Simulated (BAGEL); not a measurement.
**Si3NH9 (trisilylamine) at RI-MP2/6-31G(d) (density fitting with cc-pvqz-jkfit, spherical functions)**

Aim: the energy change on altering one bond length of Si3NH9 (trisilylamine) at RI-MP2/6-31G* (density fitting with cc-pvqz-jkfit, spherical functions), from 2 runs. 

The calculation is run with BAGEL 1.2.2.

2 further runs of the same task are left out: 2 set aside as unsound or not needed.

### 1 The system as given

Si3NH9 has 13 atoms, charge 0, and is taken as a singlet. As SMILES, `[SiH3]N([SiH3])[SiH3]`. The coordinates come from a PBE0-D4/def2-TZVP relaxation.

Bond lengths: Si1–N2 1.735 Å, N2–Si3 1.735 Å, N2–Si4 1.735 Å, Si1–H5 1.488 Å, Si1–H6 1.487 Å, Si1–H7 1.487 Å, Si3–H8 1.487 Å, Si3–H9 1.487 Å, Si3–H10 1.488 Å, Si4–H11 1.487 Å, Si4–H12 1.488 Å, Si4–H13 1.487 Å. Some angles: Si1–N2–Si3 120.0°, Si1–N2–Si4 120.0°, Si3–N2–Si4 120.0°, N2–Si1–H5 107.2°, N2–Si1–H6 111.4°, N2–Si1–H7 111.4°, N2–Si3–H8 111.4°, N2–Si3–H9 111.4°, N2–Si3–H10 107.2°, N2–Si4–H11 111.4°.

### 2 A single-point energy at RI-MP2/6-31G(d) (density fitting with cc-pvqz-jkfit, spherical functions)

Input file calc.json:

```json
{ "bagel" : [

{
  "title" : "molecule",
  "basis" : "6-31gs.json",
  "df_basis" : "cc-pvqz-jkfit",
  "angstrom" : true,
  "geometry" : [
    { "atom" : "Si", "xyz" : [   -0.519450,    1.440730,   -0.815850 ] },
    { "atom" : "N", "xyz" : [   -0.000690,   -0.000090,    0.000350 ] },
    { "atom" : "Si", "xyz" : [    0.784860,    0.112060,    1.543580 ] },
    { "atom" : "Si", "xyz" : [   -0.265590,   -1.552910,   -0.727470 ] },
    { "atom" : "H", "xyz" : [   -1.148110,    1.019270,   -2.096710 ] },
    { "atom" : "H", "xyz" : [   -1.512750,    2.195720,   -0.007190 ] },
    { "atom" : "H", "xyz" : [    0.625850,    2.343510,   -1.105390 ] },
    { "atom" : "H", "xyz" : [    0.020170,   -0.607680,    2.596110 ] },
    { "atom" : "H", "xyz" : [    2.158120,   -0.455830,    1.496860 ] },
    { "atom" : "H", "xyz" : [    0.862760,    1.555850,    1.894200 ] },
    { "atom" : "H", "xyz" : [   -1.713780,   -1.813530,   -0.940290 ] },
    { "atom" : "H", "xyz" : [    0.285610,   -2.575110,    0.202450 ] },
    { "atom" : "H", "xyz" : [    0.422990,   -1.661990,   -2.040670 ] }
  ]
},
{ "title" : "hf" },
{ "title" : "mp2", "ncore" : 16 }

]}
```

The basis set 6-31G* is read from a file made from the Basis Set Exchange's data (not shown).

Run with:

```
BAGEL_NUM_THREADS=1 BAGEL calc.json > calc.out
```

The program printed:

```text
* using 1 threads per process

  ===============================================================
  ===============================================================

  *** Geometry ***

  { "atom" : "Si", "xyz" : [     -0.981618,      2.722585,     -1.541733 ] },
  { "atom" : "N", "xyz" : [     -0.001304,     -0.000170,      0.000661 ] },
  { "atom" : "Si", "xyz" : [      1.483170,      0.211763,      2.916943 ] },
  { "atom" : "Si", "xyz" : [     -0.501892,     -2.934575,     -1.374719 ] },
  { "atom" : "H", "xyz" : [     -2.169613,      1.926141,     -3.962208 ] },
  { "atom" : "H", "xyz" : [     -2.858683,      4.149309,     -0.013587 ] },
  { "atom" : "H", "xyz" : [      1.182685,      4.428592,     -2.088884 ] },
  { "atom" : "H", "xyz" : [      0.038116,     -1.148349,      4.905937 ] },
  { "atom" : "H", "xyz" : [      4.078256,     -0.861394,      2.828655 ] },
  { "atom" : "H", "xyz" : [      1.630380,      2.940130,      3.579519 ] },
  { "atom" : "H", "xyz" : [     -3.238575,     -3.427075,     -1.776891 ] },
  { "atom" : "H", "xyz" : [      0.539725,     -4.866253,      0.382575 ] },
  { "atom" : "H", "xyz" : [      0.799335,     -3.140706,     -3.856307 ] },

  Number of auxiliary basis functions:     1009

  Since a DF basis is specified, we compute 2- and 3-index integrals:
    o Being stored without compression. Storage requirement is 0.060 GB

  Number of basis functions:       86
  Number of electrons      :       58

    * METHOD: MOLECULE                             1.39

  *** RHF ***

  === Nuclear Repulsion ===
   292.4862625532

      * DIIS with orbital gradients will be used.

  === RHF iteration (6-31gs.json) ===
      0       -926.29719179          0.01691844           0.27
      1       -926.41703718          0.01133722           0.26
      2       -926.48353676          0.00148659           0.26
      3       -926.48559450          0.00012798           0.26
      4       -926.48561356          0.00002447           0.26
      5       -926.48561454          0.00000584           0.25
      6       -926.48561460          0.00000171           0.25
      7       -926.48561460          0.00000021           0.25
      8       -926.48561460          0.00000004           0.25
      9       -926.48561460          0.00000001           0.25
     10       -926.48561460          0.00000001           0.25
    * SCF iteration converged.

    * Permanent dipole moment:
           (   -0.000365,     0.000176,    -0.000294) a.u.

    * METHOD: HF                                   3.25

  *** RHF ***

  === Nuclear Repulsion ===
   292.4862625532

      * DIIS with orbital gradients will be used.

  === RHF iteration (6-31gs.json) ===
      0       -926.48561460          0.00000000           0.25
    * SCF iteration converged.

    * Permanent dipole moment:
           (   -0.000365,     0.000176,    -0.000294) a.u.

  === DF-MP2 calculation ===

    * freezing 16 orbitals
    * 3-index integral transformation done
    * assembly done

      MP2 correlation energy:   -0.3974665352      0.10

      MP2 total energy:       -926.8830811354

    * METHOD: MP2                                  0.63

  ===============================================================
```

Run time: 5.4 s. Hardware: 1 thread of Arm Neoverse V1, shared host; peak memory 0.24 GiB.

### 3 The distorted shape, same level

Input file job.json:

```json
{ "bagel": [

{
  "title": "molecule",
  "basis": "6-31gs.json",
  "df_basis": "cc-pvqz-jkfit",
  "angstrom": true,
  "geometry": [
    { "atom": "Si", "xyz": [      -0.205140,       1.651447,      -0.175461 ] },
    { "atom": "N", "xyz": [       0.313620,       0.210627,       0.640739 ] },
    { "atom": "Si", "xyz": [       1.099170,       0.322777,       2.183969 ] },
    { "atom": "Si", "xyz": [       0.048720,      -1.342193,      -0.087081 ] },
    { "atom": "H", "xyz": [      -1.148110,       1.019270,      -2.096710 ] },
    { "atom": "H", "xyz": [      -1.198440,       2.406437,       0.633199 ] },
    { "atom": "H", "xyz": [       0.940160,       2.554227,      -0.465001 ] },
    { "atom": "H", "xyz": [       0.334480,      -0.396963,       3.236499 ] },
    { "atom": "H", "xyz": [       2.472430,      -0.245113,       2.137249 ] },
    { "atom": "H", "xyz": [       1.177070,       1.766567,       2.534589 ] },
    { "atom": "H", "xyz": [      -1.399470,      -1.602813,      -0.299901 ] },
    { "atom": "H", "xyz": [       0.599920,      -2.364393,       0.842839 ] },
    { "atom": "H", "xyz": [       0.737300,      -1.451273,      -1.400281 ] }
  ]
},

{ "title": "hf" },

{ "title": "mp2", "ncore": 16 }

]}
```

The basis set 6-31G* is read from a file made from the Basis Set Exchange's data (not shown).

Run with:

```
BAGEL_NUM_THREADS=1 BAGEL job.json > job.out
```

The program printed:

```text
* using 1 threads per process

  ===============================================================
  ===============================================================

  *** Geometry ***

  { "atom" : "Si", "xyz" : [     -0.387658,      3.120783,     -0.331573 ] },
  { "atom" : "N", "xyz" : [      0.592656,      0.398027,      1.210821 ] },
  { "atom" : "Si", "xyz" : [      2.077130,      0.609960,      4.127103 ] },
  { "atom" : "Si", "xyz" : [      0.092067,     -2.536377,     -0.164559 ] },
  { "atom" : "H", "xyz" : [     -2.169613,      1.926141,     -3.962208 ] },
  { "atom" : "H", "xyz" : [     -2.264723,      4.547507,      1.196573 ] },
  { "atom" : "H", "xyz" : [      1.776645,      4.826789,     -0.878725 ] },
  { "atom" : "H", "xyz" : [      0.632076,     -0.750151,      6.116097 ] },
  { "atom" : "H", "xyz" : [      4.672216,     -0.463196,      4.038815 ] },
  { "atom" : "H", "xyz" : [      2.224340,      3.338328,      4.789679 ] },
  { "atom" : "H", "xyz" : [     -2.644615,     -3.028878,     -0.566731 ] },
  { "atom" : "H", "xyz" : [      1.133684,     -4.468055,      1.592735 ] },
  { "atom" : "H", "xyz" : [      1.393295,     -2.742509,     -2.646148 ] },

  Number of auxiliary basis functions:     1009

  Since a DF basis is specified, we compute 2- and 3-index integrals:
    o Being stored without compression. Storage requirement is 0.060 GB

  Number of basis functions:       86
  Number of electrons      :       58

    * METHOD: MOLECULE                             1.44

  *** RHF ***

  === Nuclear Repulsion ===
   289.9677993336

      * DIIS with orbital gradients will be used.

  === RHF iteration (6-31gs.json) ===
      0       -926.21631775          0.01659396           0.28
      1       -926.33554913          0.01115139           0.26
      2       -926.39960134          0.00146928           0.25
      3       -926.40164930          0.00015149           0.25
      4       -926.40167510          0.00004013           0.27
      5       -926.40167700          0.00000959           0.25
      6       -926.40167711          0.00000290           0.25
      7       -926.40167713          0.00000077           0.25
      8       -926.40167713          0.00000032           0.26
      9       -926.40167713          0.00000007           0.26
     10       -926.40167713          0.00000002           0.26
     11       -926.40167713          0.00000000           0.27
    * SCF iteration converged.

    * Permanent dipole moment:
           (   -0.278254,    -0.101990,    -0.554994) a.u.

    * METHOD: HF                                   3.59

  *** RHF ***

  === Nuclear Repulsion ===
   289.9677993336

      * DIIS with orbital gradients will be used.

  === RHF iteration (6-31gs.json) ===
      0       -926.40167713          0.00000000           0.25
    * SCF iteration converged.

    * Permanent dipole moment:
           (   -0.278254,    -0.101990,    -0.554994) a.u.

  === DF-MP2 calculation ===

    * freezing 16 orbitals
    * 3-index integral transformation done
    * assembly done

      MP2 correlation energy:   -0.4052333275      0.11

      MP2 total energy:       -926.8069104537

    * METHOD: MP2                                  0.66

  ===============================================================
```

Run time: 6 s. Hardware: 1 thread of Arm Neoverse V1, shared host; peak memory 0.24 GiB.

### 4 Summary of results

At RI-MP2/6-31G* (density fitting with cc-pvqz-jkfit, spherical functions), 16 core orbitals frozen:

| quantity | value |
| --- | --- |
| first shape: total energy | -926.88308 Eh |
| first shape: correlation energy (16 core orbitals frozen) | -397.5 mEh |
| distorted shape: total energy | -926.80691 Eh |
| distorted shape: correlation energy (16 core orbitals frozen) | -405.2 mEh |
| energy change with the Si1–H5 bond stretched from 1.488 to 2.232 Å | 2.073 eV |

In words: One bond (distorted shape) is far stretched, which a spin-restricted single reference describes badly; perturbation theory on it can break down and give far too much correlation. With the Si1–H5 bond stretched from 1.488 to 2.232 Å the energy rises by 2.07 eV (48 kcal/mol). The first shape isn't relaxed at this level, so the change isn't measured from a minimum. A restricted reference can't describe the breaking bond well at this length.
